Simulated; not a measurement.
# NaAl3O: a trial structure relaxed, part 3 of 3

Where does this trial cell of NaAl3O go when cell and atoms are let free?

DFT PBE, scalar-relativistic, plane waves, PAW. Earlier steps stand in the parts before.

## (6) Relaxation on the finer mesh

The end of the coarse run is made exact in the group found at a tolerance of 0.06 Å and reduced to its primitive cell.

Input file input.yaml:

```yaml
crystal:
  lattice:
    - [5.1446481037, 0.0, 0.0]
    - [0.0, 5.1446481037, 0.0]
    - [0.0, 0.0, 5.1446481037]
  atoms:
    - { symbol: Na, position: [0.5, 0.5, 0.5] }
    - { symbol: Al, position: [0.0, 0.5, 0.5] }
    - { symbol: Al, position: [0.5, 0.0, 0.5] }
    - { symbol: Al, position: [0.5, 0.5, 0.0] }
    - { symbol: O, position: [0.0, 0.0, 0.0], spin: 0.58 }
basis:
  ecutwfc: 420
kpoints:
  mp_grid: { grid: [8, 8, 8] }
hamiltonian:
  xc: pbe
scf:
  occupations: { method: gaussian, width: 0.1 }
output:
  forces: true
  stress: true
  eigenvalues: true
  populations: true
  write_density: true
  write_potential: true
  elf: true
  volumetric_format: npy
magnetization:
  spin_polarized: true
relax:
  adjacent_minimum: "off"
  f_tol: 0.01
  max_steps: 80
  cell: { stress_tol: 0.05 }
```

Launch:

```console
> dft run input.yaml --threads 1 --pin off --max-ram 2560MiB --backend cpu --events-out ev --progress --plain --runs-dir out
```

The log of the run, shortened:

```text
Warning: RAYON_NUM_THREADS=1 ignored (pool sized by the plan → 1); use --threads N
[...]
Pseudopotentials: kind: paw
Pseudopotential: Na, paw, valence charge 9, recommended cutoff 420 eV (normal), Na.paw
Pseudopotential: Al, paw, valence charge 3, recommended cutoff 420 eV (normal), Al.paw
Pseudopotential: O, paw, valence charge 6, recommended cutoff 420 eV (normal), O.paw
Functional definition: PBE
[...]
Crystal: 5 atoms, lattice volume = 136.165 Å³
[...]
    - [0.0, 0.0, 5.1446481037]
  atoms:
    - { symbol: Na, position: [0.5, 0.5, 0.5] }
    - { symbol: Al, position: [0.0, 0.5, 0.5] }
    - { symbol: Al, position: [0.5, 0.0, 0.5] }
    - { symbol: Al, position: [0.5, 0.5, 0.0] }
    - { symbol: O, position: [0.0, 0.0, 0.0] }
--- Löwdin populations: 5 sites ---
  site symbol       q [e]    m [muB]
     0     Na      8.4384     0.0029
     1     Al      2.9431    -0.0452
     2     Al      2.9431    -0.0452
     3     Al      2.9431    -0.0452
     4      O      6.5778     0.5011
  spilling = 0.006443 (of n_electrons = 24.000000)
```

Run time: 50 s. Hardware: 1 thread of Arm Neoverse V2, shared host; peak memory 0.45 GiB.

Step by step:

| step | E - E(step 1) (eV/cell) | largest force component (eV/Å) | pressure (GPa) | volume (Å³) |
| --- | --- | --- | --- | --- |
| 1 | 0.0000 | 0.0000 | 0.01 | 136.17 |
| 2 | 0.0000 | 0.0000 | 0.01 | 136.17 |

Step 1 is the start. Step 2 repeats the geometry before it on a plane-wave basis chosen anew for that cell, so its energy need not be comparable with the rows above.

|  | before | after | change |
| --- | --- | --- | --- |
| a (Å) | 5.145 | 5.145 | 0.0 % |
| b (Å) | 5.145 | 5.145 | 0.0 % |
| c (Å) | 5.145 | 5.145 | 0.0 % |
| volume (Å³/atom) | 27.23 | 27.23 | 0.0 % |
| shortest distance (Å) | 2.572 | 2.572 | 0.0 % |
| space group (0.01 Å) | Pm-3m | Pm-3m | same |

Forces and stress were held to the start's 48 operations: a distortion of lower symmetry was not tested.

By site:

```csv
atom,moment in the atom's sphere (μB),Löwdin electrons
Na1,0.01,8.44
Al2,-0.01,2.94
Al3,-0.01,2.94
Al4,-0.01,2.94
O5,0.47,6.58
```

The Löwdin counts miss 0.15 of the 24 electrons, which the atomic orbitals do not span, so they are no charges.

Density in a lattice plane of the grid's cell (edges 5.14 and 5.14 Å, at 0.500 of the third edge), which holds Na and Al.

Ten even steps from '0' (0.02 e/Å³) to '9' (20.78 e/Å³):
```
000000000000000000000000
000000000000000000000000
000000000000000000000000
000000000000000000000000
000000000000000000000000
000000000000000000000000
000000000000000000000000
000000000001210000000000
000000000025752000000000
000000000037973000000000
000000000025752000000000
000000000001210000000000
000000000000000000000000
000000000000000000000000
000000000000000000000000
000000000000000000000000
000000000000000000000000
000000000000000000000000
000000000000000000000000
000000000000000000000000
```
Columns run along the first of these edges and rows up along the second, over one cell in 24 and 20 even steps from the bottom left corner. Atoms in the plane (fractional): Na at (0.50, 0.50), Al at (0.00, 0.50), Al at (0.50, 0.00).

ELF in the same plane.

Ten even steps from ' ' (0.03) to '@' (0.95):
```
        ::==**%%%%**--==**==--**%%%%**==::      
      ..::--**%%%%%%**==--==**%%%%%%**--::..    
........::--++##%%@@@@@@%%@@@@@@%%##++--::......
------------==**##%%@@@@@@@@@@%%##**==----------
******++++======++++++++==++++++++======++++****
##%%%%%%##**==--::..          ..::--==**##%%%%%%
**##%%@@%%##++::    ..::::::..    ::++##%%@@%%##
====**%%@@%%++..  ::==++++++==::  ..++%%@@%%**==
%%==--##@@%%++....==++==--==++==....++%%@@##--==
@@%%::**@@%%==....++++--..--++++....==%%@@**::%%
%%==--##@@%%++....==++==--==++==....++%%@@##--==
====**%%@@%%++..  ::==++++++==::  ..++%%@@%%**==
**##%%@@%%##++::    ..::::::..    ::++##%%@@%%##
##%%%%%%##**==--::..          ..::--==**##%%%%%%
******++++======++++++++==++++++++======++++****
------------==**##%%@@@@@@@@@@%%##**==----------
........::--++##%%@@@@@@%%@@@@@@%%##++--::......
      ..::--**%%%%%%**==--==**%%%%%%**--::..    
        ::==**%%%%**--==**==--**%%%%**==::      
        ::==**####====@@@@@@====####**==::      
```
Columns run along the first of these edges and rows up along the second, over one cell in 24 and 20 even steps from the bottom left corner. Atoms in the plane (fractional): Na at (0.50, 0.50), Al at (0.00, 0.50), Al at (0.50, 0.00).

Both are smooth fields of the valence electrons: close to the nuclei they are not physical.

Spin density (up less down) in a lattice plane of the grid's cell (edges 5.14 and 5.14 Å, at 0.500 of the third edge), which holds Na and Al.

Values in e/Å³, 12 rows by 12 columns:
```
0.00 0.00 0.00 0.00 0.00 0.00 0.00 0.00 0.00 0.00 0.00 0.00
0.00 0.00 0.00 0.00 0.00 0.00 0.00 0.00 0.00 0.00 0.00 0.00
0.00 0.00 0.00 0.00 0.00 0.00 0.00 0.00 0.00 0.00 0.00 0.00
0.00 0.00 0.00 0.00 0.00 0.00 0.00 0.00 0.00 0.00 0.00 0.00
0.00 0.00 0.00 0.00 0.00 0.00 0.00 0.00 0.00 0.00 0.00 0.00
0.00 0.00 0.00 0.00 0.00 0.00 0.01 0.00 0.00 0.00 0.00 0.00
0.00 0.00 0.00 0.00 0.00 0.00 0.00 0.00 0.00 0.00 0.00 0.00
0.00 0.00 0.00 0.00 0.00 0.00 0.00 0.00 0.00 0.00 0.00 0.00
0.00 0.00 0.00 0.00 0.00 0.00 0.00 0.00 0.00 0.00 0.00 0.00
0.00 0.00 0.00 0.00 0.00 0.00 0.00 0.00 0.00 0.00 0.00 0.00
0.00 0.00 0.00 0.00 0.00 0.00 0.00 0.00 0.00 0.00 0.00 0.00
0.00 0.00 0.00 0.00 0.00 0.00 0.00 0.00 0.00 0.00 0.00 0.00
```
Columns run along the first of these edges and rows up along the second, over one cell in 12 and 12 even steps from the bottom left corner. Atoms in the plane (fractional): Na at (0.50, 0.50), Al at (0.00, 0.50), Al at (0.50, 0.00).

Outside the cores ELF peaks at 0.91 beside Al, off the lines to its neighbours, 0.9 Å from Al; 0.91 on the Al–Na line, 1.0 Å from Al; 0.83 in the shell around O, 0.6 Å from O.

## (7) Changing settings: ecutrho_ratio 8

input.yaml: that of step 6 with these lines changed.

```diff
@@ -13,2 +13,3 @@
   ecutwfc: 420
+  ecutrho_ratio: 8
 kpoints:
@@ -21,15 +22,5 @@
   forces: true
+  eigenvalues: true
   stress: true
-  eigenvalues: true
-  populations: true
-  write_density: true
-  write_potential: true
-  elf: true
-  volumetric_format: npy
 magnetization:
   spin_polarized: true
-relax:
-  adjacent_minimum: "off"
-  f_tol: 0.01
-  max_steps: 80
-  cell: { stress_tol: 0.05 }
```

Launch:

```console
> dft run input.yaml --threads 1 --pin off --max-ram 2560MiB --backend cpu --events-out ev --progress --plain --runs-dir out
```

The log of the run, shortened:

```text
Warning: RAYON_NUM_THREADS=1 ignored (pool sized by the plan → 1); use --threads N
[...]
Pseudopotentials: kind: paw
Pseudopotential: Na, paw, valence charge 9, recommended cutoff 420 eV (normal), Na.paw
Pseudopotential: Al, paw, valence charge 3, recommended cutoff 420 eV (normal), Al.paw
Pseudopotential: O, paw, valence charge 6, recommended cutoff 420 eV (normal), O.paw
Functional definition: PBE
[...]
Crystal: 5 atoms, lattice volume = 136.165 Å³
[...]
  atom   5  O     -0.00000000     0.00000000     0.00000000
[...]
--- Stress (GPa, compression-positive) ---
        0.013697       0.000000       0.000000
        0.000000       0.013697       0.000000
        0.000000      -0.000000       0.013697
  P = ⅓ Tr σ = 0.0137 GPa (0.137 kbar)
--- Band table (eV; the first three rows and the last of 70) ---
  k-point 0 ↑: bands = ["-50.3891", "-22.3643", "-22.3643", "-22.3643", "-13.6589", "-4.5285", "-0.4366", "-0.4366", "0.3561", "0.3561", "0.3561", "1.8704", "1.8704", "1.8704", "5.4363", "5.4363", "5.4363", "6.1007"]
[...]
```

It took 31 s on 1 thread of Arm Neoverse V2, shared host; peak memory 0.54 GiB.

```csv
run,ending,energy change,pressure (GPa),gap (eV),abs. moment (μB),force (eV/Å),cycles,time
step 6,converged,0,0.0,0.00,0.71,0.00,-,50 s
variant,converged,0.0 meV/atom,0.0,0.00,0.71,0.00,29,31 s
```

Changing the numerical grids hardly moves the energy: 0.0 meV/atom.

## (8) Summary of results

This closing draws on all 3 parts. Changes of volume or cell count from the first structure of part 1.

| quantity | value |
| --- | --- |
| symmetry at the end (tolerance 0.05 Å) | space group Pm-3m (No. 221) |
| conventional cell | a = 5.145 Å, b = 5.145 Å, c = 5.145 Å, α = 90.00°, β = 90.00°, γ = 90.00° |
| volume | 27.23 Å³/atom |
| energy over the elements (uncorrected; H, N, O, F and Cl as molecules) | +1.41 eV/atom |
| gap on the mesh | none (metal) |
| total moment | 0.36 μB/cell |

What this shows: The space group Pm-3m (No. 221) is kept, and the volume per atom grows by 69.7 % from the first guess. The formation energy is positive, so the separate elements lie lower. No finished test with a distortion of lower symmetry is shown, so the end may be a saddle point. Other magnetic orders were not searched.
